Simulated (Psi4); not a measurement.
# SnGeH6 (SMILES [GeH3][SnH3]) at BLYP/def2-SVP (core potential)

What is the vertical singlet–triplet gap of SnGeH6 at BLYP/def2-SVP (core potential)? The job is set up through a Python script.

The calculation is run with Psi4 1.11.

2 further runs of the same task are left out: 2 set aside as unsound or not needed. Runs told in other sessions of the task aren't counted.

**1. The molecule**

SnGeH6 has 8 atoms, charge 0, and is taken as a singlet. As SMILES, `[GeH3][SnH3]`. The shape is that of a PBE0-D4/def2-TZVP optimisation.

Bond lengths: Ge1–Sn2 2.595 Å, Ge1–H3 1.538 Å, Ge1–H4 1.538 Å, Ge1–H5 1.538 Å, Sn2–H6 1.707 Å, Sn2–H7 1.707 Å, Sn2–H8 1.707 Å. Some angles: Ge1–Sn2–H6 110.4°, Ge1–Sn2–H7 110.5°, Ge1–Sn2–H8 110.4°, Sn2–Ge1–H3 110.4°, Sn2–Ge1–H4 110.4°, Sn2–Ge1–H5 110.4°, H6–Sn2–H7 108.5°, H6–Sn2–H8 108.5°, H7–Sn2–H8 108.5°, H3–Ge1–H4 108.5°.

**2. Energy and gradient at BLYP/def2-SVP (core potential)**

The input, geh6sn.xyz:

```xyz
8
GeH6Sn
Ge    -0.754100     0.285800    -1.041300
Sn     0.751500    -0.290300     0.992300
H     -1.830800     1.307300    -0.639500
H     -1.453400    -0.978600    -1.567000
H      0.087500     0.886500    -2.179300
H     -0.187600    -0.932800     2.265200
H      1.931000    -1.444200     0.553800
H      1.547900     1.109100     1.560100
```

The input, calc.py:

```python
import psi4

psi4.set_memory(2200000000)
psi4.set_num_threads(1)
psi4.core.set_output_file('output.dat', False)

with open('geh6sn.xyz') as f:
    atoms = ''.join(f.readlines()[2:])
geom = psi4.geometry('0 1\n' + atoms + 'symmetry c1\nno_reorient\nno_com')

options = {'puream': True, 'e_convergence': 1e-09, 'd_convergence': 1e-08, 'scf_type': 'pk', 'dft_radial_points': 99, 'dft_spherical_points': 590}
psi4.set_options(options)

E, wfn = psi4.gradient("blyp/def2-SVP", return_wfn=True)
psi4.oeprop(wfn, "DIPOLE", "QUADRUPOLE", "MULLIKEN_CHARGES")
print('gradient / Eh bohr^-1')
print(E.np.round(6))
print(f'energy = {wfn.energy():.10f} Eh')
```

Command:

```bash
$ python calc.py
```

output.dat, shortened:

```text
[...]
  Running in c1 symmetry.
[...]
  Nuclear repulsion =  223.743526757569839
[...]
  Multiplicity = 1
[...]
  Nalpha       = 30
  Nbeta        = 30
[...]
    Number of basis functions: 88
[...]
   @RKS iter   1: -2292.88406796697927   -2.45116e+00   2.88179e-02 ADIIS/DIIS
[...]
   @RKS iter  12: -2294.58826559442969   -9.54969e-12   5.18104e-09 DIIS
[...]
    Orbital Energies [Eh]
    ---------------------
    Doubly Occupied:
       1A   -397.143634     2A    -49.172882     3A    -43.810365
       4A    -43.809937     5A    -43.809937     6A     -5.962425
       7A     -4.893252     8A     -4.184373     9A     -4.183246
      10A     -4.183246    11A     -3.272234    12A     -3.271341
      13A     -3.271340    14A     -1.093557    15A     -1.093556
      16A     -1.093012    17A     -1.091102    18A     -1.091102
      19A     -0.934349    20A     -0.934348    21A     -0.932875
      22A     -0.930018    23A     -0.930018    24A     -0.509521
      25A     -0.446869    26A     -0.306864    27A     -0.306857
      28A     -0.279823    29A     -0.279811    30A     -0.245237
[...]
  @RKS Final Energy: -2294.58826559442969
   => Energetics <=
    Nuclear Repulsion Energy =            223.7435267575698390
    One-Electron Energy =               -3719.9708400407207591
    Two-Electron Energy =                1300.8548695947495162
    DFT Exchange-Correlation Energy =     -99.2158219060283244
    Empirical Dispersion Energy =           0.0000000000000000
    VV10 Nonlocal Energy =                  0.0000000000000000
    Total Energy =                      -2294.5882655944296857
[...]
  -Total Gradient:
     Atom            X                  Y                   Z
    ------   -----------------  -----------------  -----------------
       1        0.001148240942    -0.000458623436     0.001580190816
       2       -0.000535930766     0.000213717890    -0.000742667647
       3        0.004170226398    -0.003766163021    -0.000955482577
       4        0.002840970101     0.004366125334     0.002333938681
       5       -0.002640048023    -0.002262533901     0.004519701555
       6        0.003675279551     0.002768536512    -0.005602772324
       7       -0.005128498584     0.004878535047     0.001529200522
       8       -0.003531251566    -0.005738507976    -0.002663332764
[...]
 Multipole Moments:
 ------------------------------------------------------------------------------------
     Multipole            Electronic (a.u.)      Nuclear  (a.u.)        Total (a.u.)
 ------------------------------------------------------------------------------------
 L = 1.  Multiply by 2.5417464519 to convert [e a0] to [Debye]
 Dipole X            :         14.1516234          -14.1797490           -0.0281256
 Dipole Y            :         -5.1033867            5.1141658            0.0107791
 Dipole Z            :         21.6890448          -21.7275041           -0.0384593
 Magnitude           :                                                    0.0488503
 L = 2.  Multiply by 1.3450342976 to convert [e a0^2] to [Debye ang]
 Quadrupole XX       :       -186.4830448          150.8906771          -35.5923677
 Quadrupole XY       :         48.2700256          -48.1620469            0.1079787
[...]
  Mulliken Charges: (a.u.)
   Center  Symbol    Alpha    Beta     Spin     Total
       1    GE    15.90208 15.90208  0.00000  0.19585
       2    SN    10.87980 10.87980  0.00000  0.24040
       3     H     0.53263  0.53263  0.00000 -0.06526
       4     H     0.53263  0.53263  0.00000 -0.06525
       5     H     0.53264  0.53264  0.00000 -0.06527
       6     H     0.54009  0.54009  0.00000 -0.08018
       7     H     0.54007  0.54007  0.00000 -0.08013
       8     H     0.54007  0.54007  0.00000 -0.08014
   Total alpha = 30.00000, Total beta = 30.00000, Total charge = -0.00000
```

Standard output:

```text
gradient / Eh bohr^-1
[[ 0.001148 -0.000459  0.00158 ]
 [-0.000536  0.000214 -0.000743]
 [ 0.00417  -0.003766 -0.000955]
 [ 0.002841  0.004366  0.002334]
 [-0.00264  -0.002263  0.00452 ]
 [ 0.003675  0.002769 -0.005603]
 [-0.005128  0.004879  0.001529]
 [-0.003531 -0.005739 -0.002663]]
energy = -2294.5882655944 Eh
```

Wall time 12 s (1 thread of AMD EPYC 9R45 (Zen 5), shared host); peak memory 1.2 GiB.

**3. The triplet: the energy at UBLYP/def2-SVP (core potential)**

The input, job.py:

```python
import psi4

psi4.set_memory(2200000000)
psi4.set_num_threads(1)
psi4.set_output_file('geh6sn.out', False)

mol = psi4.geometry("""
0 3
Ge    -0.754100     0.285800    -1.041300
Sn     0.751500    -0.290300     0.992300
H     -1.830800     1.307300    -0.639500
H     -1.453400    -0.978600    -1.567000
H      0.087500     0.886500    -2.179300
H     -0.187600    -0.932800     2.265200
H      1.931000    -1.444200     0.553800
H      1.547900     1.109100     1.560100
symmetry c1
no_reorient
no_com
""")

psi4.set_options({
    'reference': 'uks',
    'puream': True,
    'e_convergence': 1e-09,
    'd_convergence': 1e-08,
    'scf_type': 'pk',
    'dft_radial_points': 99,
    'dft_spherical_points': 590,
    'maxiter': 100,
})

e, wfn = psi4.energy('blyp/def2-SVP', return_wfn=True)
psi4.oeprop(wfn, 'MULLIKEN_CHARGES', 'DIPOLE', 'QUADRUPOLE', title='BLYP')
print(f'blyp/def2-SVP energy: {e:.10f} Eh')
for k, v in sorted(psi4.core.scalar_variables().items()):
    print(f'{k:45s} {v:18.10f}')
```

Command:

```bash
$ python job.py
```

geh6sn.out, shortened:

```text
[...]
    !!!  WARNING: ECP capability is in beta. Please check occupations closely.  !!!
[...]
  Running in c1 symmetry.
[...]
  Nuclear repulsion =  223.743526757569839
[...]
  Multiplicity = 3
[...]
  Nalpha       = 31
  Nbeta        = 29
[...]
    Number of basis functions: 88
[...]
   @UKS iter   1: -2292.48352335229629   -2.05062e+00   2.92258e-02 ADIIS/DIIS
[...]
   @UKS iter  17: -2294.37939124011064   -5.45697e-12   6.27535e-09 DIIS
[...]
   @S^2 Observed:                2.001265483E+00
[...]
  @UKS Final Energy: -2294.37939124011064
   => Energetics <=
    Nuclear Repulsion Energy =            223.7435267575698390
    One-Electron Energy =               -3719.0071283065462922
    Two-Electron Energy =                1300.0995769269682114
    DFT Exchange-Correlation Energy =     -99.2153666181021947
    Empirical Dispersion Energy =           0.0000000000000000
    VV10 Nonlocal Energy =                  0.0000000000000000
    Total Energy =                      -2294.3793912401106354
  UHF NO Occupations:
  HONO-2 :   29  A 1.9997482
  HONO-1 :   30  A 1.0000000
[...]
 Multipole Moments:
 ------------------------------------------------------------------------------------
     Multipole            Electronic (a.u.)      Nuclear  (a.u.)        Total (a.u.)
 ------------------------------------------------------------------------------------
 L = 1.  Multiply by 2.5417464519 to convert [e a0] to [Debye]
 Dipole X            :         13.9767621          -14.1797490           -0.2029869
 Dipole Y            :         -5.0367214            5.1141658            0.0774444
 Dipole Z            :         21.4540250          -21.7275041           -0.2734791
 Magnitude           :                                                    0.3492737
 L = 2.  Multiply by 1.3450342976 to convert [e a0^2] to [Debye ang]
 Quadrupole XX       :       -188.2668197          150.8906771          -37.3761426
 Quadrupole XY       :         48.6876973          -48.1620469            0.5256504
[...]
```

On the terminal:

```text
blyp/def2-SVP energy: -2294.3793912401 Eh
CURRENT ENERGY                                  -2294.3793912401
CURRENT REFERENCE ENERGY                        -2294.3793912401
DD SOLVATION ENERGY                                 0.0000000000
DFT FUNCTIONAL TOTAL ENERGY                     -2294.3793912401
DFT TOTAL ENERGY                                -2294.3793912401
DFT VV10 ENERGY                                     0.0000000000
DFT XC ENERGY                                     -99.2153666181
GRID ELECTRONS ALPHA                               30.9999998759
GRID ELECTRONS BETA                                28.9999999426
GRID ELECTRONS TOTAL                               59.9999998185
NUCLEAR REPULSION ENERGY                          223.7435267576
ONE-ELECTRON ENERGY                             -3719.0071283065
PCM POLARIZATION ENERGY                             0.0000000000
PE ENERGY                                           0.0000000000
SCF ITERATION ENERGY                            -2294.3793912401
SCF ITERATIONS                                     17.0000000000
SCF TOTAL ENERGY                                -2294.3793912401
TWO-ELECTRON ENERGY                              1300.0995769270
XC GRID RADIAL POINTS                              99.0000000000
XC GRID SPHERICAL POINTS                          590.0000000000
XC GRID TOTAL POINTS                           442824.0000000000
```

It took 17 s on 1 thread of AMD EPYC 9R45 (Zen 5), shared host; peak memory 1.2 GiB.

**4. What came out**

At BLYP/def2-SVP (core potential):

| quantity | value |
| --- | --- |
| singlet: total energy | -2294.58827 Eh |
| singlet: dipole moment | 0.12 D |
| singlet: HOMO energy | -6.67 eV |
| singlet: LUMO energy | -0.68 eV |
| singlet: HOMO–LUMO gap | 6.00 eV |
| singlet: largest force on an atom | 0.373 eV/Å |
| triplet: total energy | -2294.37939 Eh |
| triplet: dipole moment | 0.89 D |
| triplet: HOMO energy (highest over α and β) | -1.38 eV |
| triplet: ⟨S²⟩ | 2.001 |
| vertical energy of the triplet above the singlet | 5.684 eV |

**Reading.** At this shape the triplet lies 5.68 eV (131 kcal/mol) above the singlet. The largest force (singlet) is 0.37 eV/Å: the shape isn't a stationary point for this species at this level. Mulliken charges (singlet) run from -0.08 on H6 to +0.24 on Sn2; they depend strongly on the basis. Mulliken charges (triplet) run from -0.07 on H7 to +0.27 on Ge1.
